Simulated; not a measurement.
**C3H7B: a relaxation**

Aim: a sound relaxation of C3H7B. The structure is shown as the input types it.

Method: RKS BHLYP-D4/STO-3G.

## Step 1: Starting point

Bond lengths: B1–C2 1.542 Å, C2–C3 1.483 Å, C3–C4 1.345 Å, B1–H5 1.221 Å, B1–H6 1.209 Å, C2–H7 1.121 Å, C2–H8 1.141 Å, C3–H9 1.149 Å, C4–H10 1.073 Å, C4–H11 1.088 Å. Angles (14 of 15 angles, heavy atoms first): B1–C2–C3 108.4°, C2–C3–C4 123.2°, B1–C2–H7 111.1°, B1–C2–H8 111.6°, C3–C2–H7 109.1°, C3–C2–H8 110.6°, C2–B1–H5 121.7°, C2–B1–H6 121.7°, C2–C3–H9 118.7°, C4–C3–H9 117.5°, C3–C4–H10 118.8°, C3–C4–H11 120.1°, H7–C2–H8 105.9°, H5–B1–H6 116.0°.

Coordinates:

```xyz
11

B    -1.3082    0.7224   -0.5506
C     0.1760    0.8710   -0.1604
C     0.5500   -0.2734    0.7059
C     0.8508   -1.4927    0.2254
H    -1.6656    0.6948   -1.7178
H    -2.1906    0.7775    0.2734
H     0.3537    1.8274    0.3971
H     0.8495    0.9163   -1.0801
H     0.7430   -0.0808    1.8221
H     0.6404   -1.7091   -0.8045
H     1.0664   -2.3106    0.9101
```

## Step 2: Running it

The input, input.yaml:

```yaml
crystal:
  periodic: [false, false, false]
  atoms:
    - { symbol: B, position_ang: [-1.3082, 0.7224, -0.5506] }
    - { symbol: C, position_ang: [0.176, 0.871, -0.1604] }
    - { symbol: C, position_ang: [0.55, -0.2734, 0.7059] }
    - { symbol: C, position_ang: [0.8508, -1.4927, 0.2254] }
    - { symbol: H, position_ang: [-1.6656, 0.6948, -1.7178] }
    - { symbol: H, position_ang: [-2.1906, 0.7775, 0.2734] }
    - { symbol: H, position_ang: [0.3537, 1.8274, 0.3971] }
    - { symbol: H, position_ang: [0.8495, 0.9163, -1.0801] }
    - { symbol: H, position_ang: [0.743, -0.0808, 1.8221] }
    - { symbol: H, position_ang: [0.6404, -1.7091, -0.8045] }
    - { symbol: H, position_ang: [1.0664, -2.3106, 0.9101] }
basis:
  gaussian: { orbitals: STO-3G }
hamiltonian:
  xc: bhlyp
  dispersion: d4
relax:
  f_tol: 0.02
  max_steps: 50
```

On the command line:

```
$ dft run input.yaml --threads 1 --pin off --max-ram 2048MiB --backend cpu --events-out ev --progress --plain --runs-dir out
```

Output:

```text
Error: YAML parse error: error: line 18 column 7: hamiltonian.xc: unknown variant `bhlyp`, expected one of `lda`, `lda-pw`, `pw92`, `pbe`, `pbesol`, `rpbe`, `revpbe`, `blyp`, `pbe0`, `revpbe0`, `b3lyp`, `b3lyp5`, `hse06`, `wpbeh`, `hiss`, `lc_wpbe`, `cam_b3lyp`, `hf`, `r2scan`, `r2scanh`, `r2scan0`, `r2scan50`
  --> <input>:18:7
   |
16 |   gaussian: { orbitals: STO-3G }
17 | hamiltonian:
18 |   xc: bhlyp
   |       ^ hamiltonian.xc: unknown variant `bhlyp`, expected one of `lda`, `lda-pw`, `pw92`, `pbe`, `pbesol`, `rpbe`, `revpbe`, `blyp`, `pbe0`, `revpbe0`, `b3lyp`, `b3lyp5`, `hse06`, `wpbeh`, `hiss`, `lc_wpbe`, `cam_b3lyp`, `hf`, `r2scan`, `r2scanh`, `r2scan0`, `r2scan50`
19 |   dispersion: d4
20 | relax:
   |
```

Wall time 0.01 s (1 thread of Arm Neoverse V2, shared host); peak memory 0.07 GiB.

## Step 3: Diagnosis

The run ended at the input check. Its message: «line 18 column 7: hamiltonian.xc: unknown variant `bhlyp`, expected one of `lda`, `lda-pw`, `pw92`, `pbe`, `pbesol`, `rpbe`, `revpbe`, `blyp`, ...»

No functional of that name is defined in this program.

Fix: use a name that the program defines.

## Step 4: Outcome

```
quantity                         value
  ending                       refused
   cause  unknown functional or method
```

In words: No usable result came of this input.
